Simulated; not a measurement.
# Cl3HSi: the cost of one run

Program: an electronic-structure code, Gaussian basis. Level of theory: PBE0-D4/def2-TZVP structures, single points in def2-TZVPP, no counterpoise correction. These are calculated values, not measurements.

Levels: SPW92, PBE-D4, BLYP-D4, r2SCAN-D4, B97M-V, PBE0-D4, B3LYP-D4, r2SCAN0-D4, BHLYP-D4, CAM-B3LYP-D4, wB97X-V, wB97M-V, B2PLYP, PBE-QIDH, RPA on PBE, Hartree-Fock, MP2, CCSD, CCSD(T).

Correlated methods freeze the cores. Orbitals are unrestricted. B3LYP uses VWN-RPA correlation. B2PLYP carries no dispersion term here.

### 1 The starting structure

The complex: 17 atoms, charge 0, spin multiplicity 2.

Atoms are counted from 1 here; the program's logs count them from 0.

Bond lengths: H1–Si6 1.471 Å, C2–N3 1.375 Å, C2–H10 1.081 Å, C2–H11 1.082 Å, N3–C4 1.447 Å, N3–Si5 1.737 Å, C4–H12 1.090 Å, C4–H13 1.096 Å, C4–H14 1.096 Å, Si5–H15 1.482 Å, Si5–H16 1.490 Å, Si5–H17 1.488 Å, Si6–Cl7 2.038 Å, Si6–Cl8 2.031 Å, Si6–Cl9 2.034 Å. Angles: N3–C2–H10 118.8°, N3–C2–H11 118.7°, H10–C2–H11 120.0°, C2–N3–C4 116.7°, C2–N3–Si5 119.8°, C4–N3–Si5 123.3°, N3–C4–H12 110.4°, N3–C4–H13 110.5°, N3–C4–H14 111.3°, H12–C4–H13 108.4°, H12–C4–H14 108.1°, H13–C4–H14 108.1°, N3–Si5–H15 107.2°, N3–Si5–H16 111.6°, N3–Si5–H17 109.8°, H15–Si5–H16 110.1°, H15–Si5–H17 110.9°, H16–Si5–H17 107.2° and more.

Coordinates:

```
H    -0.7576   -0.0929    1.6592
C    -1.3943   -1.0221   -0.7580
N    -0.2819   -0.2964   -1.1127
C    -0.4964    1.0873   -1.4763
Si    1.2934   -1.0197   -0.9959
Si    0.1219    0.5897    2.6199
Cl    1.4240    1.8042    1.6285
Cl    1.1741   -0.7721    3.6991
Cl   -0.9933    1.7269    3.8845
H    -2.3728   -0.6064   -0.9562
H    -1.2854   -2.0815   -0.5687
H     0.4480    1.5598   -1.7443
H    -1.1744    1.1587   -2.3341
H    -0.9357    1.6527   -0.6463
H     2.2704   -0.0284   -1.5056
H     1.6253   -1.3899    0.4086
H     1.3347   -2.2699   -1.8019
```

Its parts: SiHCl3 holds atoms 1, 6, 7, 8, 9; C2H8NSi radical holds atoms 2, 3, 4, 5, 10, 11, 12, 13, 14, 15, 16, 17. Each part counts its atoms afresh in its own runs.

### 2 Relaxing SiHCl3 alone

Input file relax-a/in.yaml:

```yaml
crystal:
  periodic: [false, false, false]
  atoms:
    - {symbol: H, position_ang: [-0.757647, -0.092862, 1.659182]}
    - {symbol: Si, position_ang: [0.121880, 0.589664, 2.619947]}
    - {symbol: Cl, position_ang: [1.423973, 1.804244, 1.628472]}
    - {symbol: Cl, position_ang: [1.174104, -0.772052, 3.699136]}
    - {symbol: Cl, position_ang: [-0.993313, 1.726852, 3.884528]}
basis:
  gaussian: {orbitals: def2-TZVP}
hamiltonian: {xc: pbe0, dispersion: d4}
relax: {f_tol: 0.005, max_steps: 200}
```

Command:

```sh
dft run in.yaml --threads 11 --pin off --events-out ev --progress --plain --max-ram 174080MiB --backend cuda --devices 0, --max-vram 75GiB
```

**Question.** How long does this run take on 1 × NVIDIA H100 with 11 threads of AMD EPYC 7R13, shared host?

About 3 s.
